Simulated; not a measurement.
# Monolayer PdSO (1T type, a generated structure): simulated STM

The task: relax monolayer PdSO (1T type, a generated structure) and compute the vacuum tail of its states by energy, as an STM tip samples it.

Computed with an electronic-structure code (DFT PBE+D3(BJ), scalar-relativistic, plane waves, PAW, unless a step's input says otherwise).

## Step 1: The starting structure

Symmetry: P3m1, No. 156, trigonal system. The conventional cell has a = 3.049 Å, b = 3.049 Å, c = 19.586 Å, α = 90.00°, β = 90.00°, γ = 120.00°. Pd (site symmetry 3m) has 3 S at 2.18 Å and 3 O at 2.18 Å as nearest neighbours. O (site symmetry 3m) has 3 Pd at 2.18 Å as nearest neighbours. S (site symmetry 3m) has 3 Pd at 2.18 Å as nearest neighbours.

As a file:

```cif
data_structure
_symmetry_space_group_name_H-M 'P3m1'
_symmetry_Int_Tables_number 156
_cell_length_a 3.0486
_cell_length_b 3.0486
_cell_length_c 19.5857
_cell_angle_alpha 90.000
_cell_angle_beta 90.000
_cell_angle_gamma 120.000
_cell_volume 157.65
loop_
_atom_site_label
_atom_site_type_symbol
_atom_site_symmetry_multiplicity
_atom_site_Wyckoff_symbol
_atom_site_fract_x
_atom_site_fract_y
_atom_site_fract_z
_atom_site_occupancy
Pd1 Pd 1 a 0.00000 0.00000 0.50000 1
O1 O 1 b 0.33333 0.66667 0.56601 1
S1 S 1 c 0.66667 0.33333 0.43399 1
```

Free-standing sheet.

## Step 2: Relaxing the sheet and its cell in the plane

input.yaml reads:

```yaml
crystal:
  lattice:
    - [3.04864944, 0.0, 0.0]
    - [-1.52432472, 2.64020786, 0.0]
    - [0.0, 0.0, 19.5857458789]
  atoms:
    - { symbol: Pd, position: [0.0, 0.0, 0.5] }
    - { symbol: O, position: [0.33333333, 0.66666667, 0.5660109116] }
    - { symbol: S, position: [0.66666667, 0.33333333, 0.4339890884] }
basis:
  ecutwfc: 420.0
  fft_grid_basis: typed
kpoints:
  mp_grid: { grid: [12, 12, 1] }
hamiltonian:
  xc: pbe
  dispersion: d3bj
  pseudopotentials: { kind: paw }
scf:
  occupations: { method: gaussian, width: 0.05 }
output:
  forces: true
  eigenvalues: true
  stress: true
efield:
  axis: 3
  dipole_correction: true
  ramp_width: 0.04
relax:
  adjacent_minimum: "off"
  f_tol: 0.02
  max_steps: 60
  cell: { fix: [c, alpha, beta], stress_tol: 0.05 }
```

Run with:

```console
dft run input.yaml --threads 1 --pin off --max-ram 2211MiB --backend cpu --events-out ev --progress --plain --runs-dir out
```

What it wrote, cut to the lines that bear on the results:

```text
Warning: RAYON_NUM_THREADS=1 ignored (pool sized by the plan → 1); use --threads N
[...]
Pseudopotentials: kind: paw
Pseudopotential: Pd, paw, valence charge 18, recommended cutoff 420 eV (normal), Pd.paw
Pseudopotential: O, paw, valence charge 6, recommended cutoff 420 eV (normal), O.paw
Pseudopotential: S, paw, valence charge 6, recommended cutoff 420 eV (normal), S.paw
Functional definition: PBE
[...]
Crystal: 3 atoms, lattice volume = 157.647 Å³
Basis set: ecut = 420 eV, 3065 PW (Γ), exchange–correlation on 48×48×270 points (8 copies of the dense FFT grid, shifted against one another)
Bands: 19, of which v1, the nominal top of the filled ones, is band 15 counted from 1 (14 counted from 0)
Symmetry: 6 space group operations
Space group: P3m1 (ITA 156), of the structure as read, at distance tolerance 5.4e-5 Å
k-points: 19 of 144 (time reversal used)
[...]
SCF iter   1: F=—  HF=-8440.243075 eV  |F-HF|=—  |Δ(HF+E_count)|=         —  Δρ=5.70e-3  dr2=1.29e-1  ethr=1.77e-3  p=-0.108 e·Å  D=-1.24e-1 V/Å  ΔV_dip=2.42 eV  dr2_dipole=3.02e-2  V_vac-E_F(+/−)=8.19/5.76 eV  ⟨swp⟩=9.8  Hψ=2575  notcnv=0
[...]
relax step   1: F+E_penalty+E_count = -8440.23109159 eV  Δ(F+E_penalty+E_count) = +0.000e0 eV  max|allowed force component| = 4.436e0 eV/Å  Δτ_max = 0.0000 Å  P = +4.050 GPa  Ω = 157.647 Å³  fix = [c, alpha, beta]  reactions: c +0.468 GPa  (12 SCF iters, dr2 threshold 1.00e-7 eV, accepted)
[...]
Dipole field:    D = -0.111859 V/Å  (p = -0.114136 e·Å, saw-weighted, corrected)
Work function:   Φ+ = 7.5495 eV   Φ− = 5.3587 eV
Levels:          The Fermi level and band energies are counted from a zero that moves with the ramp; work functions are not
[...]
--- Forces (eV/Å), atoms counted from 1 ---
  atom   1  Pd     0.00000000    -0.00000000    -0.00799752
  atom   2  O     -0.00000000     0.00000000    -0.00932032
  atom   3  S      0.00000000     0.00000000     0.01731428
[...]
--- Stress (GPa, compression-positive) ---
       -0.023608       0.000000       0.000000
        0.000000      -0.023608      -0.000000
        0.000000      -0.000000      -0.029336
  P = ⅓ Tr σ = -0.0255 GPa (-0.255 kbar)
--- Band table (eV; the first three rows and the last of 19) ---
  k-point 0: bands = ["-88.1277", "-53.8305", "-53.8305", "-53.7348", "-19.9053", "-16.3670", "-8.4956", "-8.4956", "-8.2337", "-5.8608", "-5.8608", "-4.3944", "-3.5050", "-3.5050", "-3.2539", "-0.2179", "-0.2179", "2.1746", "3.3260"]
[...]
--- Relaxed structure (7 steps of the walk, 7 accepted, 2 SCFs on fresh bases) ---
  F+E_penalty+E_count = -8440.95202121 eV   max|allowed force component| = 1.732e-2 eV/Å   (the final SCF, on the basis selected at the relaxed cell)
  cell:  # Å, volume = 184.6342 Å³
    - [3.2992917408147697, 9.275628492222547e-18, 2.49173328113767e-81]
    - [-1.6496458704073849, 2.857270462041775, 2.484648348876077e-82]
    - [1.60078932733471e-80, 1.108533800233894e-80, 19.5857458789]
  atoms:
    - { symbol: Pd, position: [3.4986055061929075e-18, 5.622932272307497e-35, 0.5049051480303682] }
    - { symbol: O, position: [0.3333333333333333, 0.6666666666666666, 0.5549406172988042] }
    - { symbol: S, position: [0.6666666666666666, 0.3333333333333333, 0.44015423467082754] }
```

Run time: 61 s. Hardware: 1 thread of Arm Neoverse V2, shared host; peak memory 0.39 GiB.

The steps of the relaxation:

```
step  energy from step 1 (eV/cell)  largest force component (eV/Å)
   1                        0.0000                          4.4360
   2                       -0.6458                          0.5747
   3                       -0.6858                          0.0370
   4                       -0.6872                          0.0273
   5                       -0.6871                          0.0067
   6                       -0.7186                          0.0089
   7                       -0.7199                          0.0069
   8                       -0.7198                          0.0172
   9                       -0.7209                          0.0173
```

Step 1 is the start. Steps 6, 9 each repeat the geometry before them on a plane-wave basis chosen anew, so the energy can jump there without any move.

|  | before | after | change |
| --- | --- | --- | --- |
| a (Å) | 3.049 | 3.299 | +8.2 % |
| b (Å) | 3.049 | 3.299 | +8.2 % |
| γ (°) | 120.00 | 120.00 | -0.0 % |
| thickness between outer atoms (Å) | 2.586 | 2.248 | -13.1 % |

The cell repeats along c, and a dipole correction in the vacuum removes the field between the copies.

This gives gap on the mesh 0.86 eV; dipole along +c -0.114 e·Å per cell.

## Step 3: The cell for the images

Clean surface before relaxation. Layers, bottom to top:

```csv
plane,atoms per cell,height over the lowest (Å)
1,S,0.00
2,Pd,1.27
3,O,2.25
```

## Step 4: Relaxing the atoms

input.yaml reads:

```yaml
crystal:
  lattice:
    - [3.2992917408, 0.0, 0.0]
    - [-1.6496458704, 2.857270462, 0.0]
    - [0.0, 0.0, 19.2481769205]
  atoms:
    - { symbol: Pd, position: [0.0, 0.0, 0.5074867596] }
    - { symbol: O, position: [0.3333333333, 0.6666666667, 0.5583997365] }
    - { symbol: S, position: [0.6666666667, 0.3333333333, 0.4416002635] }
basis:
  ecutwfc: 420.0
  fft_grid_basis: typed
kpoints:
  mp_grid: { grid: [9, 9, 1] }
hamiltonian:
  xc: pbe
  dispersion: d3bj
  pseudopotentials: { kind: paw }
scf:
  occupations: { method: gaussian, width: 0.05 }
output:
  forces: true
  eigenvalues: true
efield:
  axis: 3
  dipole_correction: true
  ramp_width: 0.04
relax:
  adjacent_minimum: "off"
  f_tol: 0.04
  max_steps: 40
```

Run with:

```console
dft run input.yaml --threads 1 --pin off --max-ram 2211MiB --backend cpu --events-out ev --progress --plain --runs-dir out
```

What it wrote:

```text
Warning: RAYON_NUM_THREADS=1 ignored (pool sized by the plan → 1); use --threads N
Engine: dft, aarch64-unknown-linux-gnu
Pseudopotentials: kind: paw
Pseudopotential: Pd, paw, valence charge 18, recommended cutoff 420 eV (normal), Pd.paw
Pseudopotential: O, paw, valence charge 6, recommended cutoff 420 eV (normal), O.paw
Pseudopotential: S, paw, valence charge 6, recommended cutoff 420 eV (normal), S.paw
Functional definition: PBE
  parameter kappa = 0.804
  parameter beta = 0.06672455060314922
  exchange = pbe_x(kappa = kappa, mu = beta*pi^2/3)
  correlation = pbe_c(beta = beta)
Crystal: 3 atoms, lattice volume = 181.452 Å³
Basis set: ecut = 420 eV, 3641 PW (Γ), exchange–correlation on 48×48×270 points (8 copies of the dense FFT grid, shifted against one another)
Bands: 19, of which v1, the nominal top of the filled ones, is band 15 counted from 1 (14 counted from 0)
Symmetry: 6 space group operations
Space group: P3m1 (ITA 156), of the structure as read, at distance tolerance 5.7e-5 Å
k-points: 12 of 81 (time reversal used)
Non-local potential: Pd, projectors of the file, l = 0: 2, l = 1: 2, l = 2: 2, l = 3: 1
Non-local potential: O, projectors of the file, l = 0: 2, l = 1: 2, l = 2: 1
Non-local potential: S, projectors of the file, l = 0: 2, l = 1: 2, l = 2: 2
PAW form: soft (Blöchl's): semilocal exchange-correlation on the pseudo side does not see the compensation charge
PAW one-centre angular grid: Pd, 590 points (default); XC on 64 Gauss nodes
PAW one-centre angular grid: O, 110 points (default); XC on 64 Gauss nodes
PAW one-centre angular grid: S, 110 points (default); XC on 64 Gauss nodes
Initial density: superposition of atomic densities (neutral atoms: chi_scale 0, normalization atom), corrected by the library's trained network
Initial wavefunctions: pseudopotential atomic-orbital guess
Functional: x = pbe(κ = 0.804, μ = 0.2195149727645171), c = pbe(β = 0.06672455060314922)
SCF iter   1: F=—  HF=-8440.963466 eV  |F-HF|=—  |Δ(HF+E_count)|=         —  Δρ=3.81e-3  dr2=9.48e-2  ethr=1.77e-3  p=-0.063 e·Å  D=-6.25e-2 V/Å  ΔV_dip=1.20 eV  dr2_dipole=2.52e-2  V_vac-E_F(+/−)=7.23/6.03 eV  ⟨swp⟩=8.8  Hψ=1499  notcnv=0
efield: sawtooth ramp at fractional position 0.9800 (placed from the atoms, in the widest stretch of the axis that holds none; the zero of the levels goes with the place), width 0.0400; the density the first Hamiltonian is built on has a dipole p = -0.063 e·Å; the dipole correction subtracts the counter field D = -6.25e-2 V/Å, which shifts the + side's vacuum level by +1.20 eV against the − side's; the planar-averaged density in the ramp window peaks in size at 1.4e-5 e/Å³
preconditioner: auto → none  [insulator: Δε(μ)=0.929 eV  Ē_g=9.864 eV  σ=0.050 eV  W_gap=1.00  n_scr=12 (ndim 8)  ℏωp=12.9 eV  f_vac=0.724  D(μ)=0.00/eV (n_scr^D=0)  ε∞_Penn≈2.7]
SCF iter   2: F=—  HF=-8441.217393 eV  |F-HF|=—  |Δ(HF+E_count)|=   2.54e-1  Δρ=2.37e-2  dr2=3.69e0  ethr=3.16e-4  p=-0.175 e·Å  D=-1.75e-1 V/Å  ΔV_dip=3.36 eV  dr2_dipole=5.80e-1  V_vac-E_F(+/−)=7.86/4.50 eV  ⟨swp⟩=4.7  Hψ=662  notcnv=0  recentre
SCF iter   3: F=—  HF=-8440.955030 eV  |F-HF|=—  |Δ(HF+E_count)|=   2.62e-1  Δρ=3.02e-3  dr2=4.28e-2  ethr=3.16e-4  p=-0.077 e·Å  D=-7.70e-2 V/Å  ΔV_dip=1.48 eV  dr2_dipole=1.18e-2  V_vac-E_F(+/−)=7.32/5.83 eV  ⟨swp⟩=4.0  Hψ=620  notcnv=0
SCF iter   4: F=—  HF=-8440.950859 eV  |F-HF|=—  |Δ(HF+E_count)|=   4.17e-3  Δρ=1.36e-3  dr2=1.55e-3  ethr=1.43e-4  p=-0.098 e·Å  D=-9.79e-2 V/Å  ΔV_dip=1.88 eV  dr2_dipole=3.14e-4  V_vac-E_F(+/−)=7.44/5.56 eV  ⟨swp⟩=2.1  Hψ=305  notcnv=0
SCF iter   5: F=—  HF=-8440.951705 eV  |F-HF|=—  |Δ(HF+E_count)|=   8.47e-4  Δρ=5.11e-4  dr2=9.88e-4  ethr=5.18e-6  p=-0.113 e·Å  D=-1.12e-1 V/Å  ΔV_dip=2.16 eV  dr2_dipole=7.00e-5  V_vac-E_F(+/−)=7.54/5.38 eV  ⟨swp⟩=2.2  Hψ=395  notcnv=0
SCF iter   6: F=—  HF=-8440.951835 eV  |F-HF|=—  |Δ(HF+E_count)|=   1.30e-4  Δρ=2.37e-4  dr2=1.14e-4  ethr=3.29e-6  p=-0.113 e·Å  D=-1.12e-1 V/Å  ΔV_dip=2.16 eV  dr2_dipole=1.17e-6  V_vac-E_F(+/−)=7.53/5.37 eV  ⟨swp⟩=2.9  Hψ=341  notcnv=0
SCF iter   7: F=—  HF=-8440.951929 eV  |F-HF|=—  |Δ(HF+E_count)|=   9.38e-5  Δρ=1.17e-4  dr2=4.65e-5  ethr=3.79e-7  p=-0.113 e·Å  D=-1.13e-1 V/Å  ΔV_dip=2.17 eV  dr2_dipole=7.93e-6  V_vac-E_F(+/−)=7.54/5.36 eV  ⟨swp⟩=2.1  Hψ=328  notcnv=0
SCF iter   8: F=-8440.951947 eV  HF=-8440.951947 eV  |F-HF|=3.64e-7  |Δ(HF+E_count)|=   1.84e-5  Δρ=1.57e-5  dr2=1.16e-6  ethr=1.33e-7  p=-0.114 e·Å  D=-1.14e-1 V/Å  ΔV_dip=2.19 eV  dr2_dipole=8.85e-8  V_vac-E_F(+/−)=7.54/5.35 eV  ⟨swp⟩=11.8  Hψ=1204  notcnv=0
SCF 1 converged in 8 iterations: F = -8440.951947 eV  dr2 = 1.16e-6
relax step   1: F+E_penalty+E_count = -8440.95194704 eV  Δ(F+E_penalty+E_count) = +0.000e0 eV  max|allowed force component| = 1.807e-2 eV/Å  Δτ_max = 0.0000 Å  (8 SCF iters, dr2 threshold 4.00e-5 eV, accepted)
Initial density: handed on by an earlier stage of this run
Initial wavefunctions: those handed on with the density
iter 1 solved again at ethr=3.83e-9 eV; its pass at ethr=3.10e-3 eV (dr2=1.15e-6 eV) is discarded
SCF iter   1: F=—  HF=-8440.951989 eV  |F-HF|=—  |Δ(HF+E_count)|=         —  Δρ=1.58e-5  dr2=1.15e-6  ethr=3.83e-9  p=-0.114 e·Å  D=-1.14e-1 V/Å  ΔV_dip=2.19 eV  dr2_dipole=8.63e-8  V_vac-E_F(+/−)=7.54/5.35 eV  ⟨swp⟩=1.0  Hψ=744  notcnv=0
efield: sawtooth ramp at fractional position 0.9800 (handed on by an earlier solve), width 0.0400; the density the first Hamiltonian is built on has a dipole p = -0.114 e·Å; the dipole correction subtracts the counter field D = -1.14e-1 V/Å, which shifts the + side's vacuum level by +2.19 eV against the − side's; the planar-averaged density in the ramp window peaks in size at 3.3e-6 e/Å³
preconditioner: auto → none  [insulator: Δε(μ)=0.853 eV  Ē_g=9.792 eV  σ=0.050 eV  W_gap=1.00  n_scr=12 (ndim 8)  ℏωp=12.9 eV  f_vac=0.723  D(μ)=0.00/eV (n_scr^D=0)  ε∞_Penn≈2.7]
SCF iter   2: F=—  HF=-8440.951949 eV  |F-HF|=—  |Δ(HF+E_count)|=   4.06e-5  Δρ=4.24e-5  dr2=1.41e-5  ethr=3.83e-9  p=-0.114 e·Å  D=-1.14e-1 V/Å  ΔV_dip=2.19 eV  dr2_dipole=2.52e-6  V_vac-E_F(+/−)=7.54/5.36 eV  ⟨swp⟩=2.0  Hψ=334  notcnv=0
SCF iter   3: F=—  HF=-8440.951948 eV  |F-HF|=—  |Δ(HF+E_count)|=   6.29e-7  Δρ=3.96e-5  dr2=7.33e-6  ethr=3.83e-9  p=-0.114 e·Å  D=-1.14e-1 V/Å  ΔV_dip=2.19 eV  dr2_dipole=9.21e-7  V_vac-E_F(+/−)=7.55/5.35 eV  ⟨swp⟩=2.3  Hψ=373  notcnv=0
SCF iter   4: F=—  HF=-8440.951948 eV  |F-HF|=—  |Δ(HF+E_count)|=   4.57e-7  Δρ=1.03e-5  dr2=5.65e-7  ethr=3.83e-9  p=-0.114 e·Å  D=-1.14e-1 V/Å  ΔV_dip=2.19 eV  dr2_dipole=6.53e-8  V_vac-E_F(+/−)=7.54/5.35 eV  ⟨swp⟩=2.0  Hψ=267  notcnv=0
SCF iter   5: F=-8440.951948 eV  HF=-8440.951948 eV  |F-HF|=2.79e-8  |Δ(HF+E_count)|=   1.11e-8  Δρ=3.62e-6  dr2=3.42e-8  ethr=3.33e-10  p=-0.114 e·Å  D=-1.14e-1 V/Å  ΔV_dip=2.19 eV  dr2_dipole=1.92e-9  V_vac-E_F(+/−)=7.54/5.35 eV  ⟨swp⟩=5.0  Hψ=997  notcnv=0
SCF 2 converged in 5 iterations: F = -8440.951948 eV  dr2 = 3.42e-8
relax step   2: F+E_penalty+E_count = -8440.95194783 eV  Δ(F+E_penalty+E_count) = -7.904e-7 eV  max|allowed force component| = 1.811e-2 eV/Å  Δτ_max = 0.0000 Å  (5 SCF iters, accepted)
SCF converged after 5 iterations
Free energy (F): -8440.951948 eV
Harris-Foulkes:  -8440.951948 eV  (|F-HF|=2.79e-8)
Internal energy: -8440.951948 eV  (E = F + TS)
E sigma→0 (E₀):  -8440.951948 eV
Fermi energy:    -2.451471 eV
Dipole field:    D = -0.113756 V/Å  (p = -0.114071 e·Å, saw-weighted, corrected)
Work function:   Φ+ = 7.5442 eV   Φ− = 5.3546 eV
Levels:          The Fermi level and band energies are counted from a zero that moves with the ramp; work functions are not
--- Per-component energies (eV) ---
  E_band       = -674.625628
  E_kinetic    = 788.220234
  E_local      = -22594.647684  (includes V_loc(G=0)·N_el)
  E_nonlocal   = 292.175710
  E_hartree    = 10797.778289
  E_xc         = -337.861275
  E_vxc        = -390.930492  (∫ρ·V_xc dr)
  E_paw        = -4505.399802  (= ΣΔE_a)
  E_vpaw       = -365.319055  (= ΣTr[D̂ρ^β])
  E_aug_tail   = 0.002485  (compensation charges beyond the density's cutoff)
  E_efield     = 0.006488  (sawtooth field / dipole correction)
  E_vefield    = 0.308050  (∫n·V_field dr)
  E_ewald      = 7119.359242
  E_disp       = -0.585634  (pairwise vdW)
  E_smearing   = -0.000000  (= −TS)
  E_closure    = 0.000000  (closes the sum)
  Σ components = -8440.951948   (vs F -8440.951948, Δ=0.00e0)
--- Forces (eV/Å), atoms counted from 1 ---
  atom   1  Pd     0.00000000    -0.00000000    -0.00843220
  atom   2  O     -0.00000000    -0.00000000    -0.00965284
  atom   3  S      0.00000000     0.00000000     0.01812005
  max |Σ_I F_I| component: 3.50e-5 eV/Å
--- Band table (eV; the first three rows and the last of 12) ---
  k-point 0: bands = ["-88.0536", "-53.7564", "-53.7564", "-53.6607", "-19.8307", "-16.2927", "-8.4213", "-8.4213", "-8.1593", "-5.7866", "-5.7866", "-4.3201", "-3.4306", "-3.4306", "-3.1793", "-0.1437", "-0.1437", "2.2473", "3.4045"]
  k-point 1: bands = ["-88.0533", "-53.7617", "-53.7577", "-53.6599", "-19.7756", "-16.2364", "-8.5170", "-8.3228", "-7.8916", "-6.0272", "-5.9129", "-4.3219", "-3.7466", "-3.3590", "-2.9535", "-0.6890", "-0.2813", "2.5147", "3.7140"]
  k-point 2: bands = ["-88.0525", "-53.7752", "-53.7610", "-53.6580", "-19.6458", "-16.0585", "-8.4919", "-8.0910", "-7.5068", "-6.6350", "-6.0882", "-4.6203", "-3.7225", "-3.3919", "-2.9301", "-1.5500", "-0.4960", "3.2110", "4.5054"]
  k-point 11: bands = ["-88.0505", "-53.7884", "-53.7881", "-53.6533", "-19.4026", "-15.3478", "-8.6190", "-7.4741", "-7.3912", "-6.6581", "-6.2253", "-5.6537", "-4.5757", "-4.0385", "-3.3963", "-2.0266", "-0.5013", "5.3853", "5.9539"]
--- Relaxed structure (2 steps of the walk, 2 accepted, 0 SCFs on fresh bases) ---
  F+E_penalty+E_count = -8440.95194783 eV   max|allowed force component| = 1.811e-2 eV/Å
  atoms:
    - { symbol: Pd, position: [0.0, 0.0, 0.5074867596] }
    - { symbol: O, position: [0.3333333333333333, 0.6666666666666666, 0.5583997365] }
    - { symbol: S, position: [0.6666666666666666, 0.3333333333333333, 0.4416002635] }
```

Run time: 8 s. Hardware: 1 thread of Arm Neoverse V2, shared host; peak memory 0.36 GiB.

Step by step:

| step | E - E(step 1) (eV/cell) | largest force component (eV/Å) |
| --- | --- | --- |
| 1 | 0.0000 | 0.0181 |
| 2 | 0.0000 | 0.0181 |

Step 1 is the start.

Read from this run: gap on the mesh 0.85 eV; dipole along +c -0.114 e·Å per cell.

(Part 1 of 2 ends here.)
